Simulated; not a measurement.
# LuTe (rocksalt): exact exchange against the cheap answer, part 2 of 4

Aim: see how the gap and pressure of LuTe (rocksalt) move with the amount and range of exact exchange, and what each run costs.

unnamed code; DFT at several levels, plane waves, PAW. The steps go on from the part before.

## (3) ωPBEh

input.yaml

```yaml
crystal:
  lattice:
    - [0.0, 2.9804994433, 2.9804994433]
    - [2.9804994433, 0.0, 2.9804994433]
    - [2.9804994433, 2.9804994433, 0.0]
  atoms:
    - { symbol: Lu, position: [0.5, 0.5, 0.5] }
    - { symbol: Te, position: [0.0, 0.0, 0.0] }
basis:
  ecutwfc: 420
  ecutrho_ratio: 4
kpoints:
  mp_grid: { grid: [6, 6, 6] }
hamiltonian:
  xc: wpbeh
scf:
  occupations: { method: gaussian, width: 0.05 }
  n_extra_bands: 9
output:
  forces: true
  stress: true
  eigenvalues: true
  populations: true
  hubbard: { sites: [{ species: Lu, l: f }] }
  dos: { projected: true, de: 0.02 }
  write_density: true
  write_potential: true
  elf: true
  volumetric_format: npy
```

Run with:

```console
dft run input.yaml --threads 4 --pin off --max-ram 6144MiB --backend cpu --events-out ev --progress --plain --runs-dir out
```

The program printed:

```text
Warning: output.stress: scf.convergence.dr2_threshold = 1e-7 eV (the SCF's general default) is looser than the 2e-10 eV advised for a printed stress (1e-10 eV for each atom of the cell: 2). What an SCF threshold leaves in a stress goes as its square root, and in the free energy as the threshold itself, and one threshold admits the most on a small cell: of the crystals measured, under no hybrid functional and no lock of the moments, on runs that ended without the residual-converged pass, on stresses that held no estimate of that error, the worst erred by over 100 MPa in a component at 1e-7 eV an atom and by under 5 at 1e-10. Set scf.convergence.dr2_threshold to 2e-10 eV or tighter. The threshold is an SCF's pass mark: one that does not reach it within its budget of iterations ends unconverged, or closes short of it on a stop that the run arms, and scf.convergence.dr2_threshold's page says what that costs each kind of run
Warning: output.stress: scf.exx.energy_threshold = 1e-6 eV is looser than the 2e-8 eV advised for a stress under a hybrid functional (1e-8 eV for each atom of the cell: 2). Every SCF of the exchange loop can meet its threshold on dr2 while the loop round them stops early: no threshold on dr2 bounds what that leaves in the stress. Set scf.exx.energy_threshold to 2e-8 eV or tighter. The threshold is the loop's pass mark: a loop that does not reach it within its budget of cycles ends unconverged, and scf.exx.energy_threshold's page has the law
Warning: RAYON_NUM_THREADS=4 ignored (pool sized by the plan → 4); use --threads N
Lu: projections on atomic orbitals take those of the free atom [Kr 4d10] 4f14 5s2 5p6 5d1 6s2, of charge +0.00 (hamiltonian.pseudopotentials.projection_atoms); the dataset's partial waves leave at most 5.1e-5 of an orbital's norm unspanned inside its sphere
scf.n_extra_bands = 9 over 21 filled bands (N_el = 41.0): the run solves 30 bands
Engine: dft, x86_64-unknown-linux-gnu
Pseudopotentials: kind: paw
Pseudopotential: Lu, paw, valence charge 25, recommended cutoff 420 eV (normal), Lu.paw
Pseudopotential: Te, paw, valence charge 16, recommended cutoff 420 eV (normal), Te.paw
Functional definition: wPBEh
  parameter a = 0.25
  parameter omega = 0.11/bohr
  exchange = wpbe_x - a*pbe_x_sr(omega) + a*exact_x_sr(omega)
  correlation = pbe_c
Crystal: 2 atoms, lattice volume = 52.954 Å³
Basis set: ecut = 420 eV, 1037 PW (Γ), exchange–correlation on 60×60×60 points (8 copies of the dense FFT grid, shifted against one another)
Bands: 30, of which v1, the nominal top of the filled ones, is band 21 counted from 1 (20 counted from 0)
Symmetry: 48 space group operations
Space group: Fm-3m (ITA 225), of the structure as read, at distance tolerance 3.8e-5 Å
k-points: 16 of 216
Non-local potential: Lu, projectors of the file, l = 0: 3, l = 1: 2, l = 2: 2, l = 3: 3
Non-local potential: Te, projectors of the file, l = 0: 2, l = 1: 2, l = 2: 2, l = 3: 2
PAW form: soft (Blöchl's): semilocal exchange-correlation on the pseudo side does not see the compensation charge
PAW frozen core: Lu, regenerated for the run's functional, and the local potential with it (the file was generated under x = pbe(κ = 0.804, μ = 0.2195149727645171), c = pbe(β = 0.06672455060314922))
PAW frozen core: Te, regenerated for the run's functional, and the local potential with it (the file was generated under x = pbe(κ = 0.804, μ = 0.2195149727645171), c = pbe(β = 0.06672455060314922))
PAW one-centre angular grid: Lu, 590 points (default); XC on 96 Gauss nodes
PAW one-centre angular grid: Te, 590 points (default); XC on 64 Gauss nodes
Initial density: superposition of atomic densities (neutral atoms: chi_scale 0, normalization atom), corrected by the library's trained network
Initial wavefunctions: pseudopotential atomic-orbital guess
Functional: x = wpbeh, c = pbe(β = 0.06672455060314922), warm-up for x = wpbeh + 0.25 (exact − pbe) at short range (hse, ω = 0.20786987370883472 Å⁻¹), c = pbe(β = 0.06672455060314922); HSE06 as its authors and Libxc compose it (pw.x's `hse`: `xc: hse06`)
SCF iter   1: F=—  HF=-21701.799872 eV  |F-HF|=—  |Δ(HF+E_count)|=         —  Δρ=2.66e-3  dr2=2.90e-3  ethr=1.77e-3  ⟨swp⟩=10.9  Hψ=2144  notcnv=0
preconditioner: auto → none  [insulator: Δε(μ)=0.096 eV  Ē_g=10.977 eV  σ=0.050 eV  W_gap=0.58  n_scr=14 (ndim 8)  ℏωp=24.5 eV  f_vac=0.000  D(μ)=1.89/eV (n_scr^D=14)]
SCF iter   2: F=—  HF=-21701.799882 eV  |F-HF|=—  |Δ(HF+E_count)|=   9.77e-6  Δρ=1.37e-3  dr2=5.11e-4  ethr=7.08e-6  ⟨swp⟩=4.9  Hψ=1238  notcnv=0  defer=7
SCF iter   3: F=—  HF=-21701.800052 eV  |F-HF|=—  |Δ(HF+E_count)|=   1.71e-4  Δρ=3.19e-4  dr2=1.07e-4  ethr=1.25e-6  ⟨swp⟩=4.1  Hψ=1154  notcnv=0  defer=1
SCF iter   4: F=—  HF=-21701.800006 eV  |F-HF|=—  |Δ(HF+E_count)|=   4.57e-5  Δρ=2.37e-4  dr2=1.84e-5  ethr=2.62e-7  ⟨swp⟩=4.1  Hψ=1182  notcnv=0  defer=1
iter 5 solved again at ethr=1.00e-9 eV; its pass at ethr=4.48e-8 eV (dr2=4.12e-7 eV) is discarded
SCF iter   5: F=—  HF=-21701.799987 eV  |F-HF|=—  |Δ(HF+E_count)|=   1.94e-5  Δρ=4.28e-5  dr2=4.14e-7  ethr=1.00e-9  ⟨swp⟩=3.0  Hψ=1992  notcnv=0
SCF iter   6: F=—  HF=-21701.799987 eV  |F-HF|=—  |Δ(HF+E_count)|=   1.94e-7  Δρ=5.40e-6  dr2=8.20e-9  ethr=1.00e-9  ⟨swp⟩=4.0  Hψ=1172  notcnv=0
SCF iter   7: F=-21701.799987 eV  HF=-21701.799987 eV  |F-HF|=6.04e-10  |Δ(HF+E_count)|=   1.29e-8  Δρ=1.05e-6  dr2=2.78e-10  ethr=2.00e-11  ⟨swp⟩=4.0  Hψ=1166  notcnv=0
SCF 1 converged in 7 iterations: F = -21701.799987 eV  dr2 = 2.78e-10
Initial density: handed on by an earlier stage of this run
Initial wavefunctions: those handed on with the density
Functional: x = wpbeh + 0.25 (exact − pbe) at short range (hse, ω = 0.20786987370883472 Å⁻¹), c = pbe(β = 0.06672455060314922); HSE06 as its authors and Libxc compose it (pw.x's `hse`: `xc: hse06`)
Exchange kernel: α = 0.2500, screened, ω = 0.2079 Å⁻¹, Wigner–Seitz truncation, v(0) = 1046.7986 eV·Å³, q-mesh 6×6×6, nearest image of the exchange supercell L = 25.29 Å, pair-density grid 15×15×15, without the augmentation charges, whose exchange is taken in its separable form by FFT convolution over the k-point mesh (sized by the pseudopotential files, 24×24×24 at the most), smooth part of the exact exchange by density-matrix convolution
Frozen-core exchange: fock
iter 1 solved again at ethr=2.94e-5 eV; its pass at ethr=1.00e-1 eV (dr2=1.20e-2 eV) is discarded
SCF iter   1: F=—  HF=-21706.354440 eV  |F-HF|=—  |Δ(HF+E_count)|=         —  Δρ=1.01e-2  dr2=3.22e-2  ethr=2.94e-5  ⟨swp⟩=5.0  Hψ=2620  notcnv=0
eigensolver tolerance schedule calibrated: the retry pair's looser diagonalisation under-reported the residual by θ = 0.59 (0.17/decade); ethr = c·dr2/N_el runs at the constant in force after the calibration composes with the one it found (an armed cap, an earlier calibration), c = 3.6e-2
preconditioner: auto → none  [insulator: Δε(μ)=0.192 eV  Ē_g=14.227 eV  σ=0.050 eV  W_gap=0.64  n_scr=14 (ndim 8)  ℏωp=24.5 eV  f_vac=0.000  D(μ)=1.80/eV (n_scr^D=14)]
[... 1 line left out ...]
SCF iter   3: F=—  HF=-21706.275502 eV  |F-HF|=—  |Δ(HF+E_count)|=   2.35e-2  Δρ=1.29e-3  dr2=1.36e-3  ethr=1.89e-5  ⟨swp⟩=4.0  Hψ=1341  notcnv=0
SCF iter   4: F=—  HF=-21706.286340 eV  |F-HF|=—  |Δ(HF+E_count)|=   1.08e-2  Δρ=9.50e-4  dr2=3.60e-4  ethr=4.24e-7  ⟨swp⟩=5.0  Hψ=1452  notcnv=0
SCF iter   5: F=—  HF=-21706.285890 eV  |F-HF|=—  |Δ(HF+E_count)|=   4.50e-4  Δρ=2.33e-4  dr2=2.82e-5  ethr=3.03e-7  ⟨swp⟩=4.0  Hψ=1168  notcnv=0
SCF iter   6: F=-21706.285889 eV  HF=-21706.285889 eV  |F-HF|=3.75e-7  |Δ(HF+E_count)|=   1.21e-6  Δρ=3.80e-5  dr2=6.62e-6  ethr=1.20e-8  ⟨swp⟩=3.9  Hψ=1079  notcnv=0  defer=2
SCF 2 stopped early in 6 iterations: F = -21706.285889 eV  dr2 = 6.62e-6
hybrid outer 1: dexx = +1.087e-2 eV, tail = 4.63e-4 eV
Exchange kernel: α = 0.2500, screened, ω = 0.2079 Å⁻¹, Wigner–Seitz truncation, v(0) = 1046.7986 eV·Å³, q-mesh 6×6×6, nearest image of the exchange supercell L = 25.29 Å, pair-density grid 15×15×15, without the augmentation charges, whose exchange is taken in its separable form by FFT convolution over the k-point mesh (sized by the pseudopotential files, 24×24×24 at the most), smooth part of the exact exchange by density-matrix convolution
Frozen-core exchange: fock
SCF iter   1: F=—  HF=-21706.285353 eV  |F-HF|=—  |Δ(HF+E_count)|=         —  Δρ=3.97e-5  dr2=3.05e-7  ethr=5.65e-6  ⟨swp⟩=2.4  Hψ=966  notcnv=0
preconditioner: auto → none  [insulator: Δε(μ)=0.199 eV  Ē_g=13.750 eV  σ=0.050 eV  W_gap=0.67  n_scr=14 (ndim 8)  ℏωp=24.5 eV  f_vac=0.000  D(μ)=1.82/eV (n_scr^D=14)]
SCF iter   2: F=—  HF=-21706.285355 eV  |F-HF|=—  |Δ(HF+E_count)|=   2.68e-6  Δρ=3.17e-5  dr2=2.87e-7  ethr=6.16e-10  ⟨swp⟩=5.0  Hψ=1779  notcnv=0
SCF iter   3: F=—  HF=-21706.285355 eV  |F-HF|=—  |Δ(HF+E_count)|=   1.10e-7  Δρ=1.09e-5  dr2=4.08e-8  ethr=6.16e-10  ⟨swp⟩=4.0  Hψ=1094  notcnv=0
SCF iter   4: F=-21706.285355 eV  HF=-21706.285355 eV  |F-HF|=4.37e-11  |Δ(HF+E_count)|=   2.00e-9  Δρ=7.78e-7  dr2=3.85e-9  ethr=5.94e-11  ⟨swp⟩=2.2  Hψ=861  notcnv=0  defer=1
SCF 3 converged in 4 iterations: F = -21706.285355 eV  dr2 = 3.85e-9
  Residual-converged pass: ⟨swp⟩=3.2  Hψ=1138  notcnv=0  max |occ|·‖R‖ = 2.4e-6 eV (tolerance 2.4e-6 eV)  dr2=3.84e-9  dr2_onsite=9.19e-11  max |Δocc| = 6.9e-13
hybrid outer 2: dexx = +6.795e-7 eV, tail = 1.35e-7 eV, Δε = 5.24e-3 eV (about 3.04e-4 eV left of the loop's levels)
Exchange kernel: α = 0.2500, screened, ω = 0.2079 Å⁻¹, Wigner–Seitz truncation, v(0) = 1046.7986 eV·Å³, q-mesh 6×6×6, nearest image of the exchange supercell L = 25.29 Å, pair-density grid 15×15×15, without the augmentation charges, whose exchange is taken in its separable form by FFT convolution over the k-point mesh (sized by the pseudopotential files, 24×24×24 at the most), smooth part of the exact exchange by density-matrix convolution
Frozen-core exchange: fock
SCF iter   1: F=—  HF=-21706.285355 eV  |F-HF|=—  |Δ(HF+E_count)|=         —  Δρ=1.95e-6  dr2=5.98e-10  ethr=1.65e-9  ⟨swp⟩=5.1  Hψ=1130  notcnv=0
preconditioner: auto → none  [insulator: Δε(μ)=0.199 eV  Ē_g=13.750 eV  σ=0.050 eV  W_gap=0.68  n_scr=14 (ndim 8)  ℏωp=24.5 eV  f_vac=0.000  D(μ)=1.82/eV (n_scr^D=14)]
SCF iter   2: F=-21706.285355 eV  HF=-21706.285355 eV  |F-HF|=1.46e-11  |Δ(HF+E_count)|=  3.27e-10  Δρ=6.37e-7  dr2=7.23e-11  ethr=1.37e-12  ⟨swp⟩=4.8  Hψ=1210  notcnv=0
SCF 4 converged in 2 iterations: F = -21706.285355 eV  dr2 = 7.23e-11
  Residual-converged pass: ⟨swp⟩=2.1  Hψ=733  notcnv=0  max |occ|·‖R‖ = 2.4e-6 eV (tolerance 2.4e-6 eV)  dr2=7.29e-11  dr2_onsite=3.89e-11  max |Δocc| = 7.2e-13
hybrid outer 3: dexx = +4.382e-10 eV, tail = 2.55e-10 eV, Δε = 4.80e-5 eV (about 6.85e-6 eV left of the loop's levels), ΔF = 8.41e-29 eV/Å (tail 6.17e-29)
hybrid SCF converged: 3 outer / 12 inner (+7 warm-up), last move |dexx| = 4.38e-10 eV, tail = 2.55e-10 eV
Stability not checked: this state was not tested for a lower state beside it, because the functional holds exact exchange (a hybrid, or Hartree-Fock), whose exchange loop this test does not read (fock_operator; see scf.lower_state_search)
Free energy (F): -21706.285355 eV
Frozen-core exchange: fock
Harris-Foulkes:  -21706.285355 eV  (|F-HF|=1.46e-11)
Internal energy: -21706.283083 eV  (E = F + TS)
E sigma→0 (E₀):  -21706.284219 eV
Entropy (-TS):   -0.002273 eV (-1.136 meV/atom)
Fermi energy:    15.354008 eV
--- Per-component energies (eV) ---
  E_band       = -281.894184
  E_kinetic    = 597.622009
  E_local      = -7869.951612  (includes V_loc(G=0)·N_el)
  E_nonlocal   = 255.171868
  E_hartree    = 3602.230482
  E_xc         = -274.373731
  E_vxc        = -288.535359  (∫ρ·V_xc dr)
  E_exx        = -151.815560  (= α·E_x^exact, valence–valence)
  E_paw        = -11934.837707  (= ΣΔE_a)
  E_vpaw       = 122.969402  (= ΣTr[D̂ρ^β])
  E_aug_tail   = -0.000110  (compensation charges beyond the density's cutoff)
  E_ewald      = -5931.671631
  E_core_change = 1.342910  (= ΣΔE_core)
  E_smearing   = -0.002273  (= −TS)
  E_closure    = 0.000000  (closes the sum)
  Σ components = -21706.285355   (vs F -21706.285355, Δ=0.00e0)
--- Forces (eV/Å), atoms counted from 1 ---
  atom   1  Lu     0.00000000     0.00000000    -0.00000000
  atom   2  Te     0.00000000    -0.00000000     0.00000000
  max |Σ_I F_I| component: 1.29e-28 eV/Å
--- Stress (GPa, compression-positive) ---
        3.009586      -0.000000       0.000000
       -0.000000       3.009586       0.000000
        0.000000       0.000000       3.009586
  P = ⅓ Tr σ = 3.0096 GPa (30.096 kbar)
--- Band table (eV; the first three rows and the last of 16) ---
  k-point 0: bands = ["-45.5661", "-25.6950", "-25.6950", "-25.6677", "-25.6677", "-25.6677", "-14.9729", "-14.9729", "-14.9729", "-0.2738", "5.7635", "5.7635", "5.7635", "5.8012", "5.8209", "5.8209", "5.8209", "12.5230", "12.5230", "12.5230", "15.0848", "15.0848", "15.0848", "15.9892", "15.9892", "16.7527", "20.9055", "26.2379", "26.2379", "26.2379"]
  k-point 1: bands = ["-45.5654", "-25.6954", "-25.6954", "-25.6674", "-25.6672", "-25.6672", "-15.0039", "-14.9728", "-14.9728", "0.0407", "5.7644", "5.7731", "5.7731", "5.8045", "5.8160", "5.8160", "5.8211", "10.5845", "11.6322", "11.6322", "15.3701", "15.5985", "15.5985", "17.3042", "17.3042", "18.5378", "21.9545", "23.7125", "24.7232", "24.7232"]
  k-point 2: bands = ["-45.5640", "-25.6962", "-25.6962", "-25.6670", "-25.6662", "-25.6662", "-15.0651", "-14.9726", "-14.9726", "0.7966", "5.7817", "5.7937", "5.7937", "5.8074", "5.8074", "5.8119", "5.8215", "8.1822", "10.5776", "10.5776", "15.8559", "16.7550", "16.7550", "19.3383", "19.6262", "19.6262", "22.4381", "22.4381", "22.5544", "25.1647"]
  k-point 15: bands = ["-45.5623", "-25.6948", "-25.6936", "-25.6675", "-25.6652", "-25.6641", "-15.0593", "-15.0289", "-15.0095", "1.1785", "5.7878", "5.7900", "5.7982", "5.8027", "5.8052", "5.8135", "5.8199", "8.9068", "9.7213", "9.8325", "14.8728", "16.4091", "17.7067", "18.6317", "18.8500", "20.3792", "23.1970", "23.9791", "24.3243", "26.3777"]
--- Löwdin populations: 2 sites ---
  site symbol       q [e]
     0     Lu     24.9134
     1     Te     15.9987
  spilling = 0.002143 (of n_electrons = 41.000000)
--- Occupation matrices: 1 shell (Löwdin-built; ε = 2.00e-2, provisional) ---
  Lu0 f_4F: site group Oh (m-3m)
  Lu0 f_4F -      Tr n = 6.9988  λ = 1.000 1.000 1.000 1.000 1.000 1.000 1.000  [7× z3 0.14 (T1u 0.43) T1u(0.43)]
  Tr n, λ and their labels are of the run-group-symmetrised matrices; stabiliser: 96 of 96 elements of G0×{1,Θ} (closed), max defect 5.6e-15 at τ = 4.2e-3
```

It took 32 s on 4 threads of Intel Xeon Platinum 8259CL at 2.50GHz (Skylake/Cascade Lake), shared host; peak memory 2.1 GiB.

Read off: volume 26.477 Å³/atom, pressure 3.01 GPa, no gap.

States per cell in windows of 1 eV (zero at the Fermi level), total and by projection:

| from | to | total | Lu 5d | Te 5p | Lu 6s |
| --- | --- | --- | --- | --- | --- |
| -7 | -6 | 0.99 | 0.15 | 0.70 | 0.10 |
| -6 | -5 | 2.07 | 0.49 | 1.49 | 0.04 |
| -5 | -4 | 1.86 | 0.46 | 1.36 | 0.01 |
| -4 | -3 | 0.24 | 0.05 | 0.19 | 0.00 |
| -3 | -2 | 0.01 | 0.01 | 0.00 | 0.00 |
| -2 | -1 | 0.22 | 0.19 | 0.02 | 0.01 |
| -1 | 0 | 0.69 | 0.55 | 0.05 | 0.04 |
| 0 | 1 | 1.27 | 0.92 | 0.07 | 0.15 |
| 1 | 2 | 2.36 | 1.54 | 0.11 | 0.42 |
| 2 | 3 | 2.27 | 1.69 | 0.16 | 0.17 |
| 3 | 4 | 3.12 | 1.90 | 0.34 | 0.09 |
| 4 | 5 | 1.49 | 0.43 | 0.17 | 0.11 |
| 5 | 6 | 0.57 | 0.10 | 0.04 | 0.03 |

Below -7 eV the file holds 14.8 more states, down to its end at -10 eV.


Axes a, b and c in the maps are those of this run's conventional cell (a, b, c = 5.961, 5.961, 5.961 Å).

Density in a lattice plane of the grid's cell (edges 5.96 and 5.96 Å, at 0.000 of the third edge), which holds Lu and Te.

Ten even steps from ' ' (0.09 e/Å³) to '@' (47.56 e/Å³):
```
::..                ..==++==..                ..
                      ......                    
                                                
                                                
                                                
                                                
                                                
....                                          ..
++==..                ..::..                ..==
@@**::              ..::--::..              ::**
++==..                ..::..                ..==
....                                          ..
                                                
                                                
                                                
                                                
                                                
                      ......                    
::..                ..==++==..                ..
--::..              ::**@@**::              ..::
```
Columns run along the first of these edges and rows up along the second, over one cell in 24 and 20 even steps from the bottom left corner. Atoms in the plane (fractional): Lu at (0.00, 0.50), Lu at (0.50, 0.00), Te at (0.00, 0.00), Te at (0.50, 0.50).

ELF in the same plane.

Ten even steps from '0' (0.02) to '9' (0.86):
```
002467412799999721476420
234577411479997411477543
556776310134543101367765
777764211011111011246777
444332223344444332223344
111011246777777764211011
543101367765556776310134
997411477543234577411479
999721476420002467412799
999831476410401467413899
999721476420002467412799
997411477543234577411479
543101367765556776310134
111011246777777764211011
444332223344444332223344
777764211011111011246777
556776310134543101367765
234577411479997411477543
002467412799999721476420
401467413899999831476410
```
Columns run along the first of these edges and rows up along the second, over one cell in 24 and 20 even steps from the bottom left corner. Atoms in the plane (fractional): Lu at (0.00, 0.50), Lu at (0.50, 0.00), Te at (0.00, 0.00), Te at (0.50, 0.50).

Both are smooth fields of the valence electrons: close to the nuclei they are not physical.

The highest ELF values outside the cores: 0.68 beside Te, off the lines to its neighbours, 1.3 Å from Te; 0.66 on the Te–Lu line, 1.3 Å from Te.

(Continued in part 3 of 4.)
